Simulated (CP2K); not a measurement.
# GFN1-xTB run of CH6NOSb (SMILES [NH2][SbH][CH2]O)

Aim: the energy change on altering one bond length of CH6NOSb at GFN1-xTB, from 2 runs. Input form: an ASE script.

The calculation is run with CP2K 2026.2.

3 further runs of the same task are left out: 1 that didn't finish, 2 set aside as unsound or not needed.

## (1) The molecule

The species is CH6NOSb (10 atoms), meant as a singlet with charge 0. As SMILES, `[NH2][SbH][CH2]O`. The shape comes from GFN2-xTB, which is rough for such elements, and wasn't checked as a minimum. This is one conformer, not always the lowest.

Bond lengths: N1–Sb2 2.033 Å, Sb2–C3 2.175 Å, C3–O4 1.413 Å, N1–H5 1.014 Å, N1–H6 1.012 Å, Sb2–H7 1.742 Å, C3–H8 1.092 Å, C3–H9 1.093 Å, O4–H10 0.964 Å. Some angles: N1–Sb2–C3 91.3°, Sb2–C3–O4 103.1°, N1–Sb2–H7 95.4°, C3–Sb2–H7 91.5°, Sb2–N1–H5 111.7°, Sb2–N1–H6 111.9°, Sb2–C3–H8 109.7°, Sb2–C3–H9 111.4°, O4–C3–H8 111.7°, O4–C3–H9 111.3°.

## (2) Energy and gradient at GFN1-xTB

run.py reads:

```python
import numpy as np
from ase import Atoms
from ase.calculators.cp2k import CP2K

atoms = Atoms(['N', 'Sb', 'C', 'O', 'H', 'H', 'H', 'H', 'H', 'H'],
              positions=[(-1.522800, 1.106520, -0.122870),
                         (0.453990, 1.197870, -0.589750),
                         (0.755910, -0.852690, 0.068130),
                         (0.677290, -1.589970, -1.134630),
                         (-1.668150, 1.038130, 0.878000),
                         (-2.022620, 1.929880, -0.434610),
                         (0.958480, 1.816550, 0.958060),
                         (-0.034440, -1.135100, 0.766550),
                         (1.729910, -0.978340, 0.547480),
                         (0.672430, -2.532860, -0.936350)])
atoms.set_cell([15.8, 16.5, 14.1])
atoms.center()
template = """
&FORCE_EVAL
    METHOD QS
    &DFT
        ! Quickstep
        &QS
            METHOD XTB
            EPS_DEFAULT 1.0E-10
            &XTB
                GFN_TYPE 1
                CHECK_ATOMIC_CHARGES F
            &END XTB
        &END QS
        ! isolated system
        &POISSON
            PERIODIC NONE
            POISSON_SOLVER ANALYTIC
        &END POISSON
        ! self-consistent field
        &SCF
            SCF_GUESS ATOMIC
            EPS_SCF 1.0E-07
            MAX_SCF 40
            &OT
                MINIMIZER DIIS
                PRECONDITIONER FULL_SINGLE_INVERSE
            &END OT
            &OUTER_SCF
                EPS_SCF 1.0E-07
                MAX_SCF 5
            &END OUTER_SCF
        &END SCF
        &PRINT
            &MOMENTS
                PERIODIC F
                REFERENCE COM
                MAX_MOMENT 1
            &END MOMENTS
            &MO_CUBES
                NLUMO 3
                NHOMO -1
                WRITE_CUBE F
            &END MO_CUBES
            &HIRSHFELD OFF
            &END HIRSHFELD
        &END PRINT
    &END DFT
    &SUBSYS
    &END SUBSYS
&END FORCE_EVAL
"""
calculator = CP2K(command="cp2k.psmp -s", label="job", inp=template, basis_set=None, basis_set_file=None, potential_file=None, pseudo_potential=None, xc=None, cutoff=None, max_scf=None, charge=None, uks=False,
            force_eval_method=None, print_level="LOW", poisson_solver=None, stress_tensor=False)
atoms.calc = calculator
e = atoms.get_potential_energy()
f = atoms.get_forces()
print(f"energy = {e:.6f} eV")
print("forces (eV/angstrom):")
for s, v in zip(atoms.get_chemical_symbols(), f):
    print(f"{s:2s} {v[0]:10.5f} {v[1]:10.5f} {v[2]:10.5f}")
```

Run with:

```console
OMP_NUM_THREADS=1 python run.py
```

Standard output:

```text
energy = -428.641837 eV
forces (eV/angstrom):
N    -0.74221    0.12027    0.35707
Sb    0.66883    0.40120    0.06287
C     0.04425    0.27780    0.04052
O    -0.03580   -0.17390   -0.19626
H    -0.00612   -0.01259   -0.21097
H     0.10973   -0.14942    0.01044
H    -0.07392   -0.08007   -0.31498
H    -0.02662   -0.17485    0.14785
H     0.05970   -0.15794    0.14267
H     0.00217   -0.05050   -0.03922
```

job.out:

```text
CP2K| version string:                                       CP2K version 2026.2
 CP2K| Input file name                                                   job.inp

 GLOBAL| Basis set file name                                           BASIS_SET
 GLOBAL| Potential file name                                           POTENTIAL
 GLOBAL| Coordinate file name                                      __STD_INPUT__
 GLOBAL| Method name                                                        CP2K
 GLOBAL| Project name                                                        job
 GLOBAL| Run type                                                   ENERGY_FORCE
 GLOBAL| FFT library                                                       FFTW3
 GLOBAL| Diagonalization library                                       ScaLAPACK
 GLOBAL| Global print level                                                  LOW
 GLOBAL| Total number of message passing processes                             1
 GLOBAL| Number of threads for this process                                    1
 GLOBAL| CPU model name                          Intel(R) Xeon(R) Platinum 8488C

 GENERATE|  Preliminary Number of Bonds generated:                             0
 GENERATE|  Achieved consistency in connectivity generation.

 *** WARNING in qs_kind_types.F:2330 :: Information provided in the input ***
 *** file regarding BASIS for KIND <N> will be ignored!                   ***

 *** WARNING in qs_kind_types.F:2330 :: Information provided in the input ***
 *** file regarding BASIS for KIND <Sb> will be ignored!                  ***

 *** WARNING in qs_kind_types.F:2330 :: Information provided in the input ***
 *** file regarding BASIS for KIND <C> will be ignored!                   ***

 *** WARNING in qs_kind_types.F:2330 :: Information provided in the input ***
 *** file regarding BASIS for KIND <O> will be ignored!                   ***

 *** WARNING in qs_kind_types.F:2330 :: Information provided in the input ***
 *** file regarding BASIS for KIND <H> will be ignored!                   ***

 TOTAL NUMBERS AND MAXIMUM NUMBERS

  Total number of            - Atomic kinds:                                   5
                             - Atoms:                                         10
                             - Shell sets:                                    21
                             - Shells:                                        21
                             - Primitive Cartesian functions:                150
                             - Cartesian basis functions:                     34
                             - Spherical basis functions:                     33

  Maximum angular momentum of the orbital basis functions:                     2

 SCF PARAMETERS         Density guess:                                    ATOMIC
                        --------------------------------------------------------
                        max_scf:                                              40
                        max_scf_history:                                       0
                        max_diis:                                              4
                        --------------------------------------------------------
                        eps_scf:                                        1.00E-07
                        eps_scf_history:                                0.00E+00
                        eps_diis:                                       0.00E+00
                        eps_eigval:                                     1.00E-05
                        --------------------------------------------------------
                        level_shift [a.u.]:                             0.000000
                        --------------------------------------------------------
                        Outer loop SCF in use
                        No variables optimised in outer loop
                        eps_scf                                         1.00E-07
                        max_scf                                                5
                        No outer loop optimization
                        step_size                                       5.00E-01

 Extrapolation method: initial_guess

 Number of electrons:                                                         26
 Number of occupied orbitals:                                                 13
 Number of molecular orbitals:                                                13

 Number of orbital functions:                                                 33
 Number of independent orbital functions:                                     33

 SCF WAVEFUNCTION OPTIMIZATION

  ----------------------------------- OT ---------------------------------------
  Minimizer      : DIIS                : direct inversion
                                         in the iterative subspace
                                         using   7 DIIS vectors
                                         safer DIIS on
  Preconditioner : FULL_SINGLE_INVERSE : inversion of
                                         H + eS - 2*(Sc)(c^T*H*c+const)(Sc)^T
  Precond_solver : DEFAULT
  stepsize       :    0.08000000                  energy_gap     :    0.08000000
  eps_taylor     :   0.10000E-15                  max_taylor     :             4
  ----------------------------------- OT ---------------------------------------

  Step     Update method      Time    Convergence         Total energy    Change
  ------------------------------------------------------------------------------
     1 OT DIIS     0.80E-01    0.0     0.15150261       -15.4891191278 -1.55E+01
     2 OT DIIS     0.80E-01    0.0     0.25486673       -15.4432465693  4.59E-02
     3 OT DIIS     0.80E-01    0.0     0.05259026       -15.7284017781 -2.85E-01
     4 OT DIIS     0.80E-01    0.0     0.00889105       -15.7509557065 -2.26E-02
     5 OT DIIS     0.80E-01    0.0     0.00480700       -15.7518830826 -9.27E-04
     6 OT DIIS     0.80E-01    0.0     0.00245295       -15.7521904343 -3.07E-04
     7 OT DIIS     0.80E-01    0.0     0.00135109       -15.7522655280 -7.51E-05
     8 OT DIIS     0.80E-01    0.0     0.00056829       -15.7522891275 -2.36E-05
     9 OT DIIS     0.80E-01    0.0     0.00023908       -15.7522963389 -7.21E-06
    10 OT DIIS     0.80E-01    0.0     0.00013947       -15.7522976504 -1.31E-06
    11 OT DIIS     0.80E-01    0.0     0.00009214       -15.7522981253 -4.75E-07
    12 OT DIIS     0.80E-01    0.0     0.00003007       -15.7522983112 -1.86E-07
    13 OT DIIS     0.80E-01    0.0     0.00001602       -15.7522983417 -3.05E-08
    14 OT DIIS     0.80E-01    0.0     0.00001111       -15.7522983507 -9.04E-09
    15 OT DIIS     0.80E-01    0.0     0.00000680       -15.7522983538 -3.15E-09
    16 OT DIIS     0.80E-01    0.0     0.00000446       -15.7522983546 -7.89E-10
    17 OT DIIS     0.80E-01    0.0     0.00000250       -15.7522983550 -3.67E-10
    18 OT DIIS     0.80E-01    0.0     0.00000138       -15.7522983551 -1.31E-10
    19 OT DIIS     0.80E-01    0.0     0.00000082       -15.7522983552 -4.15E-11
    20 OT DIIS     0.80E-01    0.0     0.00000052       -15.7522983552 -1.61E-11
    21 OT DIIS     0.80E-01    0.0     0.00000031       -15.7522983552 -7.86E-12
    22 OT DIIS     0.80E-01    0.0     0.00000018       -15.7522983552 -2.61E-12
    23 OT DIIS     0.80E-01    0.0     0.00000011       -15.7522983552 -9.02E-13
    24 OT DIIS     0.80E-01    0.0     0.00000009       -15.7522983552 -3.82E-13

  *** SCF run converged in    24 steps ***

  Core Hamiltonian energy:                                    -15.93094776965267
  Repulsive potential energy:                                   0.10603882534167
  Electronic energy:                                            0.07634329456574
  DFTB3 3rd order energy:                                      -0.00064096675246
  Dispersion energy:                                           -0.00309173870658
  Correction for halogen bonding:                               0.00000000000000

  Total energy:                                               -15.75229835520430

  outer SCF iter =    1 RMS gradient =   0.94E-07 energy =        -15.7522983552
  outer SCF loop converged in   1 iterations or   24 steps

 TB_DIPOLE| Dipole type                                             non-periodic
 TB_DIPOLE| Ref. Point [Bohr]      15.80068974      17.55993652      12.49826574
 TB_DIPOLE| Moment [a.u.]           0.22192222       0.26710407       0.34483753
 TB_DIPOLE| Moment [Debye]          0.56406997       0.67891077       0.87648950
 TB_DIPOLE| Derivative [a.u.]       0.00000000       0.00000000       0.00000000

  Eigenvalues of the occupied subspace spin            1
 ---------------------------------------------
      -0.86144142     -0.76433041     -0.71816994     -0.63688775
      -0.59572282     -0.55950862     -0.53617147     -0.52672425
      -0.48152160     -0.45331417     -0.44308388     -0.41891202
      -0.39789815
 Fermi Energy [eV] :  -10.827359

 ENERGY| Total FORCE_EVAL ( QS ) energy [hartree]            -15.752298355204449

 -------------------------------------------------------------------------------
 -                                                                             -
 -                                T I M I N G                                  -
 -                                                                             -
 -------------------------------------------------------------------------------
 SUBROUTINE                       CALLS  ASD         SELF TIME        TOTAL TIME
                                MAXIMUM       AVERAGE  MAXIMUM  AVERAGE  MAXIMUM
 CP2K                                 1  1.0    0.086    0.086    0.649    0.649
 qs_forces                            1  2.0    0.000    0.000    0.423    0.423
 qs_energies                          1  3.0    0.000    0.000    0.415    0.415
 scf_env_do_scf                       1  4.0    0.000    0.000    0.390    0.390
 scf_env_do_scf_inner_loop           24  5.0    0.003    0.003    0.370    0.370
 qs_scf_new_mos                      24  6.0    0.000    0.000    0.338    0.338
 qs_scf_loop_do_ot                   24  7.0    0.000    0.000    0.338    0.338
 ot_scf_mini                         24  8.0    0.001    0.001    0.322    0.322
 dbcsr_multiply_generic             534 11.1    0.018    0.018    0.290    0.290
 ot_mini                             24  9.0    0.000    0.000    0.199    0.199
 qs_ot_get_derivative                24 10.0    0.000    0.000    0.167    0.167
 make_m2s                          1068 12.1    0.009    0.009    0.137    0.137
 qs_ot_get_derivative_diag           23 11.0    0.001    0.001    0.126    0.126
 qs_init_subsys                       1  2.0    0.006    0.006    0.124    0.124
 qs_dispersion_pairpot_init           1  3.0    0.102    0.102    0.102    0.102
 -------------------------------------------------------------------------------

 -------------------------------------------------------------------------------
```

Run time: 2.3 s. Hardware: 1 thread of Intel Xeon Platinum 8488C (Sapphire Rapids), shared host; peak memory 0.2 GiB.

(Part 1 of 2 ends here.)
